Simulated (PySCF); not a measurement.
# C6H6N6Pt (+2): ligand-field states, part 2 of 2

PySCF 2.14.0. Atoms count from 0.

### 7 Ligand-field states: state-averaged CASSCF (bond length × 1.05)

What the job is given:

```
{"job": {"kind": "lf", "basis": {"metal": "x2c-TZVPall", "ligand": "x2c-SVPall"}, "nevpt": true, "reuse": true}, "charge": 2, "metal": "Pt", "open_shell": "d8"}
Pt     0.000000     0.000000     0.000000
N      0.000000     0.000000     2.331000
C      0.000000     0.000000     3.481000
H      0.000000     0.000000     4.561000
N      0.000000     0.000000    -2.331000
C      0.000000     0.000000    -3.481000
H      0.000000     0.000000    -4.561000
N      2.331000     0.000000     0.000000
C      3.481000     0.000000     0.000000
H      4.561000     0.000000     0.000000
N     -2.331000     0.000000     0.000000
C     -3.481000     0.000000     0.000000
H     -4.561000     0.000000     0.000000
N      0.000000     2.331000     0.000000
C      0.000000     3.481000     0.000000
H      0.000000     4.561000     0.000000
N     -0.000000    -2.331000     0.000000
C     -0.000000    -3.481000     0.000000
H     -0.000000    -4.561000     0.000000
```

Level: state-averaged CASSCF of the metal d shell, SC-NEVPT2 on the averaged canonical orbitals, state-interaction spin-orbit coupling.

Log:

```text
basis functions 279, electrons 160, active (8e, 5o)
start from the orbitals of the previous structure
stage 1: DIIS on the effective Fock matrix, level shift 0.30
cycle   1  E = -18968.8932909901  dE = -1.897e+04  max|g| = 3.628e+01
cycle   2  E = -18969.5728449849  dE = -6.796e-01  max|g| = 2.134e-01
cycle   3  E = -18969.5933568345  dE = -2.051e-02  max|g| = 3.249e-02
cycle   4  E = -18969.5951580796  dE = -1.801e-03  max|g| = 7.155e-03
cycle   5  E = -18969.5953948446  dE = -2.368e-04  max|g| = 3.337e-03
cycle   6  E = -18969.5954398092  dE = -4.496e-05  max|g| = 1.804e-03
cycle   7  E = -18969.5954483578  dE = -8.549e-06  max|g| = 9.096e-04
cycle   8  E = -18969.5954502224  dE = -1.865e-06  max|g| = 3.909e-04
cycle   9  E = -18969.5954505558  dE = -3.334e-07  max|g| = 1.721e-04
cycle  10  E = -18969.5954506154  dE = -5.963e-08  max|g| = 7.673e-05
cycle  11  E = -18969.5954506265  dE = -1.106e-08  max|g| = 3.310e-05
cycle  12  E = -18969.5954506286  dE = -2.154e-09  max|g| = 1.383e-05
cycle  13  E = -18969.5954506291  dE = -5.057e-10  max|g| = 6.603e-06
converged average energy = -18969.5954506291

 mult deg   label        CASSCF/cm-1   NEVPT2/cm-1
   3   1   3A2g                0.0           0.0
   1   2   1Eg             12398.2       10363.0
   3   3   3T2g            14803.0       17434.4
   1   1   1A1g            21829.5       19130.8
   3   3   3T1g            21979.4       24097.3
   1   3   1T2g            26881.4       27781.0
   1   3   1T1g            30468.7       31008.0
   3   3   3T1g            34157.8       37349.0
   1   2   1Eg             43445.3       46876.2
   1   3   1T2g            43683.9       47079.4
   1   1   1A1g            63626.5       63157.7

spin-orbit levels / cm-1
      0.00  x3  3A2g 0.90 3T2g 0.08
   8804.99  x2  1Eg 0.76 3T2g 0.20
  16113.78  x3  3T2g 0.75 3T1g 0.17 1T1g 0.05
  16257.64  x2  3T2g 0.56 3T1g 0.33 1Eg 0.09
  16580.75  x1  1A1g 0.55 3T1g 0.44
  19427.54  x3  3T2g 0.67 3T1g 0.15 1T2g 0.10
  22001.73  x1  3T2g 1.00
  26279.41  x3  3T1g 0.73 3T2g 0.23 1T1g 0.03
  27128.73  x1  3T1g 0.47 1A1g 0.44 3T1g 0.09
  27552.13  x3  1T2g 0.33 3T1g 0.25 3T1g 0.20
  29024.42  x3  3T1g 0.62 1T2g 0.34
  30649.30  x2  3T1g 0.53 3T2g 0.17 1Eg 0.15
  34238.39  x3  1T1g 0.88 3T1g 0.08
  38552.69  x1  3T1g 0.80 1A1g 0.11 3T1g 0.07
  40940.30  x3  3T1g 0.94 1T1g 0.05
  41339.83  x2  3T1g 0.87 3T2g 0.06 3T1g 0.04
  42858.82  x3  3T1g 0.61 1T2g 0.20 1T2g 0.14
  51318.57  x2  1Eg 0.90 3T1g 0.09
  51695.88  x3  1T2g 0.83 3T1g 0.12 3T2g 0.04
  69155.71  x1  1A1g 0.89 3T1g 0.09
```

Run time: 49 s. Hardware: 1 thread of Intel Xeon Platinum 8488C, shared host; peak memory 0.97 GiB.

In short:

| quantity | value |
| --- | --- |
| spin-orbit constant ζ | 4352 cm⁻¹ |

Powder susceptibility:

| T (K) | χT (cm³ K/mol) | μ(eff) |
| --- | --- | --- |
| 2 | 1.683 | 3.67 |
| 20 | 1.684 | 3.67 |
| 100 | 1.692 | 3.68 |
| 300 | 1.710 | 3.70 |

### 8 Ligand-field states: state-averaged CASSCF (bond length × 1.09)

What the job is given:

```
{"job": {"kind": "lf", "basis": {"metal": "x2c-TZVPall", "ligand": "x2c-SVPall"}, "nevpt": true, "reuse": true}, "charge": 2, "metal": "Pt", "open_shell": "d8"}
Pt     0.000000     0.000000     0.000000
N      0.000000     0.000000     2.419800
C      0.000000     0.000000     3.569800
H      0.000000     0.000000     4.649800
N      0.000000     0.000000    -2.419800
C      0.000000     0.000000    -3.569800
H      0.000000     0.000000    -4.649800
N      2.419800     0.000000     0.000000
C      3.569800     0.000000     0.000000
H      4.649800     0.000000     0.000000
N     -2.419800     0.000000     0.000000
C     -3.569800     0.000000     0.000000
H     -4.649800     0.000000     0.000000
N      0.000000     2.419800     0.000000
C      0.000000     3.569800     0.000000
H      0.000000     4.649800     0.000000
N     -0.000000    -2.419800     0.000000
C     -0.000000    -3.569800     0.000000
H     -0.000000    -4.649800     0.000000
```

Method: state-averaged CASSCF of the metal d shell, SC-NEVPT2 on the averaged canonical orbitals, state-interaction spin-orbit coupling.

Log:

```text
basis functions 279, electrons 160, active (8e, 5o)
start from the orbitals of the previous structure
stage 1: DIIS on the effective Fock matrix, level shift 0.30
cycle   1  E = -18968.8223114434  dE = -1.897e+04  max|g| = 3.387e+01
cycle   2  E = -18969.5788784734  dE = -7.566e-01  max|g| = 2.198e-01
cycle   3  E = -18969.6057024299  dE = -2.682e-02  max|g| = 3.852e-02
cycle   4  E = -18969.6082886827  dE = -2.586e-03  max|g| = 1.299e-02
cycle   5  E = -18969.6086470962  dE = -3.584e-04  max|g| = 6.616e-03
cycle   6  E = -18969.6087171592  dE = -7.006e-05  max|g| = 3.320e-03
cycle   7  E = -18969.6087303236  dE = -1.316e-05  max|g| = 1.770e-03
cycle   8  E = -18969.6087331848  dE = -2.861e-06  max|g| = 7.888e-04
cycle   9  E = -18969.6087337046  dE = -5.198e-07  max|g| = 3.104e-04
cycle  10  E = -18969.6087337981  dE = -9.351e-08  max|g| = 1.327e-04
cycle  11  E = -18969.6087338156  dE = -1.748e-08  max|g| = 5.612e-05
cycle  12  E = -18969.6087338191  dE = -3.471e-09  max|g| = 2.105e-05
cycle  13  E = -18969.6087338198  dE = -7.203e-10  max|g| = 7.604e-06
converged average energy = -18969.6087338198

 mult deg   label        CASSCF/cm-1   NEVPT2/cm-1
   3   1   3A2g                0.0           0.0
   1   2   1Eg             12518.4       10583.4
   3   3   3T2g            11427.0       13624.2
   1   1   1A1g            21414.0       19158.2
   3   3   3T1g            17871.9       20070.5
   1   3   1T2g            23666.4       24171.5
   1   3   1T1g            27431.2       27621.2
   3   3   3T1g            28398.5       30264.8
   1   2   1Eg             37046.0       39617.9
   1   3   1T2g            37339.6       39870.1
   1   1   1A1g            58240.3       56861.8

spin-orbit levels / cm-1
      0.00  x3  3A2g 0.86 3T2g 0.12
   8106.63  x2  1Eg 0.57 3T2g 0.39 3T1g 0.04
  12399.86  x3  3T2g 0.71 3T1g 0.22 1T1g 0.05
  13199.97  x2  3T1g 0.39 3T2g 0.37 1Eg 0.22
  14502.92  x1  3T1g 0.67 1A1g 0.31
  16203.97  x3  3T2g 0.63 3T1g 0.13 1T2g 0.13
  18705.04  x1  3T2g 1.00
  22528.61  x3  3T1g 0.69 3T2g 0.27
  23752.98  x3  1T2g 0.47 3T1g 0.37 3T2g 0.10
  24906.17  x1  1A1g 0.64 3T1g 0.24 3T1g 0.12
  25606.75  x3  3T1g 0.81 3T2g 0.10 1T2g 0.06
  28268.59  x2  3T1g 0.39 1Eg 0.20 3T1g 0.18
  31324.88  x3  1T1g 0.84 3T1g 0.08 3T1g 0.07
  32943.41  x1  3T1g 0.75 1A1g 0.12 3T1g 0.08
  34470.07  x2  3T1g 0.78 3T1g 0.10 3T2g 0.09
  34921.83  x3  3T1g 0.90 1T1g 0.09
  37164.03  x3  3T1g 0.47 1T2g 0.30 1T2g 0.16
  44790.87  x2  1Eg 0.87 3T1g 0.12
  45029.64  x3  1T2g 0.81 3T1g 0.11 3T2g 0.05
  63597.35  x1  1A1g 0.88 3T1g 0.11
```

It took 49 s on 1 thread of Intel Xeon Platinum 8488C, shared host; peak memory 0.95 GiB.

Key values:

| quantity | value |
| --- | --- |
| spin-orbit constant ζ | 4385 cm⁻¹ |

Powder susceptibility:

| T (K) | χT (cm³ K/mol) | μ(eff) |
| --- | --- | --- |
| 2 | 1.844 | 3.84 |
| 20 | 1.847 | 3.84 |
| 100 | 1.857 | 3.85 |
| 300 | 1.882 | 3.88 |

### 9 The runs side by side

From the NEVPT2 states (cm⁻¹; the spread is that of the fitted one-electron ligand-field levels):

| step | setting | ground state | next state | orbital spread | Racah B | ζ | μ(eff), 300 K |
| --- | --- | --- | --- | --- | --- | --- | --- |
| 2 | as given | 3A2g | 1Eg at 9982 | 23396 | 793 | 4297 | 3.48 |
| 3 | bond length × 0.92 | 3A2g | 1Eg at 9101 | 38427 | 685 | 4162 | 3.20 |
| 4 | bond length × 0.95 | 3A2g | 1Eg at 9475 | 32038 | 731 | 4221 | 3.29 |
| 5 | bond length × 0.98 | 3A2g | 1Eg at 9797 | 26571 | 771 | 4270 | 3.40 |
| 6 | bond length × 1.02 | 3A2g | 1Eg at 10150 | 20563 | 811 | 4321 | 3.56 |
| 7 | bond length × 1.05 | 3A2g | 1Eg at 10363 | 16904 | 825 | 4352 | 3.70 |
| 8 | bond length × 1.09 | 3A2g | 1Eg at 10583 | 13007 | 820 | 4385 | 3.88 |

### 10 Summary of results

The summary covers parts 1 to 2.

```
                                                         quantity       value
            spin-orbit constant ζ (step 2, state-averaged CASSCF)   4297 cm⁻¹
ground multiplicity, μ(eff) at 300 K (step 2, 6 donors at 2.22 Å)  3, 3.48 μB
ground multiplicity, μ(eff) at 300 K (step 3, 6 donors at 2.04 Å)  3, 3.20 μB
ground multiplicity, μ(eff) at 300 K (step 4, 6 donors at 2.11 Å)  3, 3.29 μB
ground multiplicity, μ(eff) at 300 K (step 5, 6 donors at 2.18 Å)  3, 3.40 μB
ground multiplicity, μ(eff) at 300 K (step 6, 6 donors at 2.26 Å)  3, 3.56 μB
ground multiplicity, μ(eff) at 300 K (step 7, 6 donors at 2.33 Å)  3, 3.70 μB
ground multiplicity, μ(eff) at 300 K (step 8, 6 donors at 2.42 Å)  3, 3.88 μB
```

What this shows: In step 2, χT goes from 1.50 at 2 K to 1.52 cm³ K/mol at 300 K: nearly flat, so one level governs the whole range. The spread of the ligand-field levels runs from 13007 cm⁻¹ (bond length × 1.09) to 38427 cm⁻¹ (bond length × 0.92); μ(eff) at 300 K: 3.20 to 3.88 μB. The bonding is strongly covalent, and an active space of the metal's shell alone is small for it, so these values are rough.
